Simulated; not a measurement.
# ZrBr: the cost of one run

Computed with an electronic-structure code (DFT PBE+D3(BJ), scalar-relativistic, plane waves, PAW, unless a step's input says otherwise).

### 1 Starting point

It takes space group C2/m (No. 12, monoclinic). Conventional cell: a = 6.109 Å, b = 3.543 Å, c = 32.767 Å, α = 90.00°, β = 90.00°, γ = 90.00°. Br (site symmetry m) is surrounded by 3 Zr at 2.78 Å. Zr (site symmetry m) has 3 Br at 2.78 Å and 3 Zr at 3.10 Å as nearest neighbours.

Structure file:

```cif
data_structure
_symmetry_space_group_name_H-M 'C2/m'
_symmetry_Int_Tables_number 12
_cell_length_a 6.1092
_cell_length_b 3.5433
_cell_length_c 32.7672
_cell_angle_alpha 90.000
_cell_angle_beta 90.000
_cell_angle_gamma 90.000
_cell_volume 709.31
loop_
_atom_site_label
_atom_site_type_symbol
_atom_site_symmetry_multiplicity
_atom_site_Wyckoff_symbol
_atom_site_fract_x
_atom_site_fract_y
_atom_site_fract_z
_atom_site_occupancy
Br1 Br 4 i 0.28009 0.00000 0.25941 1
Zr1 Zr 4 i 0.94599 0.00000 0.31691 1
Zr2 Zr 4 i 0.61158 0.00000 0.38810 1
Br2 Br 4 i 0.27748 0.00000 0.44561 1
```

Two layers cut from the bulk, bulk lattice in the plane.

### 2 Relaxing the atoms

The input, input.yaml:

```yaml
crystal:
  lattice:
    - [3.531209, 0.0, 0.0]
    - [1.75347249, 3.06508911, 0.0]
    - [0.0, 0.0, 32.7671904104]
  atoms:
    - { symbol: Br, position: [0.66496161, 0.66496161, 0.2594058231] }
    - { symbol: Zr, position: [0.33086235, 0.33086235, 0.3169069323] }
    - { symbol: Zr, position: [0.99645025, 0.99645025, 0.3881040731] }
    - { symbol: Br, position: [0.66235099, 0.66235099, 0.4456051823] }
    - { symbol: Br, position: [0.10739914, 0.10739914, 0.5543948177] }
    - { symbol: Zr, position: [0.77329988, 0.77329988, 0.6118959269] }
    - { symbol: Zr, position: [0.43888779, 0.43888779, 0.6830930677] }
    - { symbol: Br, position: [0.10478852, 0.10478852, 0.7405941769] }
basis:
  ecutwfc: 420
  fft_grid_basis: typed
kpoints:
  mp_grid: { grid: [8, 8, 1] }
hamiltonian:
  xc: pbe
  dispersion: d3bj
scf:
  occupations: { method: gaussian, width: 0.05 }
output:
  forces: true
  eigenvalues: true
efield:
  axis: 3
  dipole_correction: true
  ramp_width: 0.04
relax:
  adjacent_minimum: "off"
  f_tol: 0.04
  max_steps: 40
```

On the command line:

```bash
$ dft run input.yaml --threads 2 --pin off --max-ram 4423MiB --backend cpu --events-out ev --progress --plain --runs-dir out
```

**Question.** How long does this run take on 2 threads of Arm Neoverse N1, shared host, and how much memory does it need?

About 4.5 min, with a peak of 0.73 GiB.
